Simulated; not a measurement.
# AlClH2O2 + H2: a complex and its separated parts

Aim: how far the complex at one end of a reaction step lies below its separated, relaxed parts, level by level.

Method: PBE0-D4/def2-TZVP structures, single points in def2-TZVPP, no counterpoise correction; program: unnamed code, Gaussian basis.

Levels: SPW92, PBE-D4, BLYP-D4, r2SCAN-D4, B97M-V, PBE0-D4, B3LYP-D4, r2SCAN0-D4, BHLYP-D4, CAM-B3LYP-D4, wB97X-V, wB97M-V, B2PLYP, PBE-QIDH, RPA on PBE, Hartree-Fock, MP2, CCSD, CCSD(T).

Cores are frozen in the correlated methods. B3LYP uses VWN-RPA correlation. B2PLYP carries no dispersion term here.

56 further runs of the same task are left out: 56 set aside as unsound or not needed.

## 1. The starting structure

The complex: 8 atoms, charge 0, spin multiplicity 1.

Atoms are counted from 1 here; the program's logs count them from 0.

Bond lengths: Al1–O3 1.688 Å, Al1–O4 1.688 Å, Al1–Cl6 2.081 Å, H2–H5 0.754 Å, O3–H7 0.955 Å, O4–H8 0.955 Å. Angles: O3–Al1–O4 125.7°, O3–Al1–Cl6 116.9°, O4–Al1–Cl6 116.9°, Al1–O3–H7 125.0°, Al1–O4–H8 125.0°.

Coordinates:

```tsv
atom	x (Å)	y (Å)	z (Å)
Al1	0.4672	0.4278	0.0635
H2	-0.1057	-1.8249	0.3442
O3	-0.0769	0.6776	-1.5145
O4	-0.4501	0.6347	1.4651
H5	-0.0020	-1.8197	-0.4024
Cl6	2.5066	0.0979	0.3137
H7	-0.9671	0.9252	-1.7541
H8	-1.3720	0.8815	1.4846
```

Its parts: AlClH2O2 holds atoms 1, 3, 4, 6, 7, 8; H2 holds atoms 2, 5. Each part counts its atoms afresh in its own runs.

## 2. Relaxing AlClH2O2 alone

relax-a/in.yaml

```yaml
crystal:
  periodic: [false, false, false]
  atoms:
    - {symbol: Al, position_ang: [0.467231, 0.427801, 0.063496]}
    - {symbol: O, position_ang: [-0.076895, 0.677586, -1.514468]}
    - {symbol: O, position_ang: [-0.450096, 0.634726, 1.465072]}
    - {symbol: Cl, position_ang: [2.506574, 0.097917, 0.313690]}
    - {symbol: H, position_ang: [-0.967099, 0.925217, -1.754080]}
    - {symbol: H, position_ang: [-1.372019, 0.881478, 1.484628]}
basis:
  gaussian: {orbitals: def2-TZVP}
hamiltonian: {xc: pbe0, dispersion: d4}
relax: {f_tol: 0.005, max_steps: 200}
```

On the command line:

```
$ dft run in.yaml --threads 4 --pin off --events-out ev --progress --plain --max-ram 9574MiB
```

The runs that follow: Relaxing H2 alone; SPW92/def2-TZVPP; PBE-D4/def2-TZVPP; BLYP-D4/def2-TZVPP; r2SCAN-D4/def2-TZVPP; B97M-V/def2-TZVPP; PBE0-D4/def2-TZVPP; B3LYP-D4/def2-TZVPP; r2SCAN0-D4/def2-TZVPP; BHLYP-D4/def2-TZVPP; CAM-B3LYP-D4/def2-TZVPP; wB97X-V/def2-TZVPP; wB97M-V/def2-TZVPP; B2PLYP/def2-TZVPP; PBE-QIDH/def2-TZVPP; RPA on PBE/def2-TZVPP; CCSD(T)/def2-TZVPP; Vibrations of AlClH2O2; Vibrations of H2.

What does the calculation give? Wanted: complex less parts, CCSD(T)/def2-TZVPP; with zero-point energy; largest T1 diagnostic.

**Answer**, as computed:

| quantity | value |
| --- | --- |
| complex less parts, CCSD(T)/def2-TZVPP | -6.0 kJ/mol |
| with zero-point energy | +2.3 kJ/mol |
| largest T1 diagnostic | 0.011 |

**Reading.** At CCSD(T) the complex lies 6.0 kJ/mol below its parts. Among the functionals B3LYP-D4 lands nearest to CCSD(T) (+0.2 kJ/mol) and SPW92 farthest (-15.8 kJ/mol). By rung, the mean size of the error is: LDA 15.8, GGA 3.1, meta-GGA 1.8, hybrid 2.6, range-separated hybrid 2.6, double hybrid 2.6 kJ/mol. PBE-D4 gives a relative energy 3.8 kJ/mol too low, an error of 63 % of the reference. No counterpoise was applied, and triple zeta lacks some correlation, so the CCSD(T) reference has a basis error of its own, and close matches with it are partly luck.

Time and hardware: 122 of the runs behind this (inputs of 2 to 8 atoms) needed 0.05 s to 1.7 min of wall time each (median 1.5 s), on 4 threads of Arm Neoverse V2. Among them: BLYP-D4/def2-TZVPP (5 runs, 2 to 8 atoms), 0.1 to 1.1 s each; BHLYP-D4/def2-TZVPP (5 runs, 2 to 8 atoms), 0.1 to 1.5 s each; r2SCAN-D4/def2-TZVPP (5 runs, 2 to 8 atoms), 0.25 to 2.4 s each; PBE0-D4/def2-TZVP relaxation (2 runs, 2 to 6 atoms), 0.1 to 7.5 s each; B97M-V/def2-TZVPP (5 runs, 2 to 8 atoms), 0.15 to 5 s each; PBE0-D4/def2-TZVP (2 runs, 8 atoms), 48 s to 1.7 min each. Each time covers all that its run computed. The hosts were shared, so the times are rough. The program was a development build.
